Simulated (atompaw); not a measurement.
# Ta: generating and testing a PAW (atompaw) potential

Do these settings give a usable potential? It is generated, then checked for scattering, ghosts and hardness.

Method: atompaw 4.2.0.5, LDA (PW92), scalar-relativistic.

### 1 The design

The settings as typed:

```
element                 : tantalum (Ta, Z = 73)
type                    : PAW
frozen core             : [Xe]
valence charge          : 19
reference configuration : 4f13 5d4 6s2 6p0
partial waves           : 6s (bound): rc 2.50 bohr; 6s channel at -0.1 Ry: rc 2.75 bohr; 6p (bound, empty): rc 2.75 bohr; 6p channel at 1.65 Ry: rc 2.75 bohr; 5d (bound): rc 2.20 bohr; 5d channel at 0.2 Ry: rc 2.75 bohr; 4f (bound): rc 0.95 bohr; 4f channel at -1.9 Ry: rc 0.95 bohr
local potential         : vpsmatchnc scheme with l = 4 at 0.5 Ry, radius 2.05 bohr
core correction         : smooth core density matched at 2.40 bohr
augmentation charge     : besselshape compensation charge, radius 2.35 bohr; PAW radius 2.75 bohr; waves and projectors: custom rrkj gramschmidtortho
```

The outer shells as boxes (Hund's rule for the drawing; the calculation is spin-unpolarised):

```
[Xe] core
4f [↑↓][↑↓][↑↓][↑↓][↑↓][↑↓][↑ ]
5d [↑ ][↑ ][↑ ][↑ ][  ]
6s [↑↓]
6p [  ][  ][  ]
```

An earlier all-electron run gives the scale for the radii.

All-electron outer shells of the reference configuration (LDA (PW92), scalar-relativistic, ld1.x):

```csv
shell,level (eV),outermost node (bohr),outermost maximum (bohr)
5s,-77.22,0.54,0.97
5p,-42.56,0.58,1.10
4f,-33.36,–,0.44
6s,-5.79,1.30,2.68
5d,-4.80,0.64,1.51
6p,-1.46,1.56,3.75
```

### 2 Generation

The input, Ta.input:

```
Ta 73
LDA-PW scalarrelativistic loggrid 2001 logderivrange -4 5 226
6 6 5 4 0 0
6 1 0
5 2 4
4 3 13
0 0 0
c
c
c
c
c
v
c
c
c
c
v
c
c
v
v
3
2.75 2.35 2.05 2.40
y
-0.1
n
y
1.65
n
y
0.2
n
y
-1.9
n
custom rrkj gramschmidtortho besselshape
4 0.5 vpsmatchnc
2.50
2.75
2.75
2.75
2.20
2.75
0.95
0.95
PWSCFOUT
UPFDX 0.0125d0 UPFXMIN -7.d0 UPFZMESH 73.d0
END
```

Run with:

```sh
atompaw < Ta.input > Ta.log
```

What the program wrote to the file Ta (summary file):

```text
 Completed calculations for Ta (AE)

 Exchange-correlation type: LDA, Perdew-Wang correlation

 Radial integration grid is logarithmic 
 r0 =   9.3554737E-05 h =   6.8294958E-03   n =      2001 rmax =   8.0000000E+01

 Scalar relativistic calculation

 AEatom converged in  39 iterations
   nz     =  73.00
   delta  =       7.999764678444E-16

 All Electron Orbital energies:         
  n  l      occupancy      energy
  1  0      2.0000000E+00 -4.9481957E+03
  2  0      2.0000000E+00 -8.5083458E+02
  3  0      2.0000000E+00 -1.9551329E+02
  4  0      2.0000000E+00 -4.0384481E+01
  5  0      2.0000000E+00 -5.6755558E+00
  6  0      2.0000000E+00 -4.2551433E-01
  2  1      6.0000000E+00 -7.4596741E+02
  3  1      6.0000000E+00 -1.6432922E+02
  4  1      6.0000000E+00 -3.0129991E+01
  5  1      6.0000000E+00 -3.1281206E+00
  6  1      0.0000000E+00 -1.0747802E-01
  3  2      1.0000000E+01 -1.2787642E+02
  4  2      1.0000000E+01 -1.7004474E+01
  5  2      4.0000000E+00 -3.5263008E-01
  4  3      1.3000000E+01 -2.4518670E+00

 Total energy
   Total                    :   -31188.86111231883115

 ---
 Completed calculations for Ta (SC)

 Exchange-correlation type: LDA, Perdew-Wang correlation

 Radial integration grid is logarithmic 
 r0 =   9.3554737E-05 h =   6.8294958E-03   n =      2001 rmax =   8.0000000E+01

 Scalar relativistic calculation

 SCatom converged in   4 iterations
   nz     =  73.00
   delta  =       3.732642207341E-15

 Valence Electron Orbital energies:         
  n  l      occupancy      energy
   6  0      2.0000000E+00 -4.2551433E-01
   6  1      0.0000000E+00 -1.0747802E-01
   5  2      4.0000000E+00 -3.5263007E-01
   4  3      1.3000000E+01 -2.4518670E+00

 Total energy
   Total                    :   -31188.86111228719165
   Valence                  :     -916.74008872936599

 PAW parameters: 
       lmax =            3
         rc =    2.7595081447550189     
        irc =         1508
   rc_shape =    2.3583642982860913     
    rc_vloc =    2.0572549840048375     
    rc_core =    2.4071839451267358     
   Vloc: VPS match (norm-conservation) with l= 4;e=   5.0000E-01
   Projector type: RRKJ pseudization + Gram-Schmidt ortho.
   Bessel compensation charge shape zeroed at   2.3584E+00

 Number of basis functions     8
 No.   n  nodes  l      Energy         Cp coeff         Occ
  1    6    5    0   -0.4255143E+00  0.1000000E+01  0.2000000E+01
  2  999    6    0   -0.1000000E+00  0.2122539E-01  0.0000000E+00
  3    6    4    1   -0.1074780E+00  0.1000000E+01  0.0000000E+00
  4  999    5    1    0.1650000E+01  0.7456013E-01  0.0000000E+00
  5    5    2    2   -0.3526301E+00  0.1000000E+01  0.4000000E+01
  6  999    3    2    0.2000000E+00  0.7540491E-01  0.0000000E+00
  7    4    0    3   -0.2451867E+01  0.1000000E+01  0.1300000E+02
  8  999    1    3   -0.1900000E+01 -0.4442792E-03  0.0000000E+00

 Eigenvalues of overlap operator (in the basis of projectors):
    1        1.41391935E-02
    2        1.04763456E-01
    3        1.43242062E+00
    4        4.48625816E+00
    5        1.88789126E+01
    6        2.39894271E+01
    7        2.38956398E+02
    8        3.50506785E+03

 Orbital leakage outside PAW augmentation regions
   orb  is_core?  %out_of_sphere
   1 0    T           0.00
   2 0    T           0.00
   3 0    T           0.00
   4 0    T           0.00
   5 0    T           0.06
   6 0    F          60.99
   2 1    T           0.00
   3 1    T           0.00
   4 1    T           0.00
   5 1    T           0.59
   6 1    F          88.60
   3 2    T           0.00
   4 2    T           0.00
   5 2    F          19.62
   4 3    F           0.02

 Summary of PAW energies
   Total valence energy     :   -916.76245243979315
   Smooth energy            :    120.87051858027624
   One center               :  -1037.63297102006936
   Smooth kinetic           :    200.34763759589649
   Vloc energy              :    -69.27171837751985
   Smooth exch-corr         :    -16.34044294393831
   One-center xc            :   -594.32015845123965
```

It took 24 s on 1 thread of Intel Xeon Platinum 8259CL at 2.50GHz, shared host.

Partial waves on a coarse radial grid (AE all-electron, PS pseudo):

```csv
r (bohr),6s AE,6s PS
0.106,-0.0585,0.0117
0.212,-0.0423,0.0240
0.317,0.1666,0.0374
0.423,0.1518,0.0527
0.529,-0.0031,0.0704
0.635,-0.1632,0.0907
0.740,-0.2656,0.1137
0.846,-0.3006,0.1399
0.952,-0.2781,0.1692
1.058,-0.2150,0.2013
1.163,-0.1285,0.2356
1.269,-0.0296,0.2725
1.375,0.0716,0.3108
1.481,0.1690,0.3501
1.587,0.2586,0.3896
1.692,0.3379,0.4282
1.798,0.4074,0.4658
1.904,0.4661,0.5012
2.010,0.5146,0.5336
2.115,0.5532,0.5621
2.221,0.5833,0.5866
2.327,0.6056,0.6064
2.433,0.6208,0.6209
2.538,0.6299,0.6299
2.644,0.6338,0.6338
2.750,0.6331,0.6331
```

### 3 Scattering by logarithmic derivatives

Taken from the files of the generation run. The phase is arctan(r·u′/u) with u = r·R, unwrapped, with energies in Ry. A pole is an energy at which the radial function vanishes at the test radius. The pseudo phase is shifted by a multiple of π to meet the all-electron one at the reference energy. Levels narrower than the energy grid can be missing from the poles. The last column is the largest difference on the grid between −1 and +1 Ry.

| channel | radius (bohr) | reference (Ry) | poles AE | poles PS | window around the reference with phases within 0.05 rad (Ry) | largest difference near zero (rad) |
| --- | --- | --- | --- | --- | --- | --- |
| s | 2.76 | -0.43 | 1.74 | 1.73 | below 4.2 | 0.000 |
| p | 2.76 | -0.11 | -3.06, 3.26 | 3.18 | -2.8 to 4.2 | 0.002 |
| d | 2.76 | -0.35 | 0.15 | 0.15, 2.38 | below 1.4 | 0.003 |
| f | 2.76 | -2.45 | -2.46, 3.42 | -2.46, 3.45 | the whole range | 0.000 |

Phases (rad) along the scan:

```csv
E (Ry),d AE,d PS,s AE,s PS
-4.00,1.384,1.382,1.364,1.363
-3.52,1.371,1.368,1.345,1.344
-3.04,1.353,1.351,1.319,1.319
-2.56,1.330,1.327,1.284,1.283
-2.08,1.295,1.293,1.230,1.230
-1.60,1.238,1.235,1.139,1.139
-1.12,1.108,1.106,0.947,0.947
-0.64,0.455,0.453,0.388,0.388
-0.16,-1.351,-1.351,-0.742,-0.743
0.32,-1.634,-1.634,-1.242,-1.242
0.80,-1.754,-1.757,-1.422,-1.422
1.28,-1.866,-1.894,-1.514,-1.514
1.76,-2.037,-2.425,-1.573,-1.574
2.24,-2.441,-4.593,-1.620,-1.621
2.72,-3.478,-4.865,-1.662,-1.665
3.20,-4.190,-5.019,-1.707,-1.713
3.68,-4.434,-5.217,-1.761,-1.777
4.16,-4.547,-5.591,-1.840,-1.888
4.64,-4.613,-6.329,-1.979,-2.218
```

### 4 Cutoff and ghost test in a Bessel basis

A separate test, outside the generator: the pseudo-atom's Hamiltonian at the reference potential is diagonalised in spherical Bessel functions j_l(qr) that vanish at 20 bohr, with q² up to the cutoff.

All-electron valence levels (Ry): 6s -0.4255, 6p -0.1075, 5d -0.3526, 4f -2.4519. The lowest levels of each channel (Ry) by cutoff; the last column sums, over occupied levels, occupation times the distance from the level at 400 Ry. A positive value at high cutoff is not a bound level.

```
cutoff (Ry)     s #1     s #2     p #1     p #2     d #1     f #1  Σ f·Δε (mRy)
          8  -5.2420  -0.4252  -0.2015  -0.1074   0.0573   0.1105       34950.0
         18  -5.9495  -0.4255  -3.0665  -0.1075  -0.3498   0.1105       33321.1
         35  -6.0767  -0.4255  -3.9969  -0.1075  -0.3526   0.1105       33309.8
         55  -6.1866  -0.4255  -4.1300  -0.1075  -0.3527   0.1104       33307.7
         90  -6.2043  -0.4255  -4.1442  -0.1075  -0.3527  -1.7869        8642.7
        140  -6.2085  -0.4255  -4.1444  -0.1075  -0.3527  -2.4404         146.8
        230  -6.2104  -0.4255  -4.1444  -0.1075  -0.3527  -2.4511           8.1
        400  -6.2109  -0.4255  -4.1444  -0.1075  -0.3527  -2.4517           0.0
```

The sum stays within 10 mRy from 230 Ry and within 1 mRy only somewhere over 300 Ry. The sum leaves out empty levels, which can need more. Ghost test: ghost states, bound below the all-electron valence or empty levels of the same l: s at -84.5 eV, p at -56.4 eV.

### 5 What came out

```
                                                quantity                              value
               cutoffs for 10 and 1 mRy, occupied levels             230 Ry and over 300 Ry
                                            bound ghosts     s at -84.50 eV, p at -56.39 eV
largest phase difference near zero energy, channels read                          0.003 rad
         lowest eigenvalue of the overlap (Bessel basis)                          0.011 (s)
        share of valence orbitals outside the PAW sphere  6s 61 %, 6p 89 %, 5d 20 %, 4f 0 %
                                                UPF file                            written
```

**Reading.** It has a bound ghost (s, p), a state that the atom doesn't have, and that rules the file out. The potential is very hard: the looser tolerance needs 230 Ry. The tighter tolerance needs over 300 Ry, and converged work needs a cutoff nearer that. The slowest occupied level is 4f: taken alone it needs 230 Ry to come within 1 mRy, against 21 Ry for 5d. Near zero energy the phases of the channels with partial waves agree within 0.003 rad.
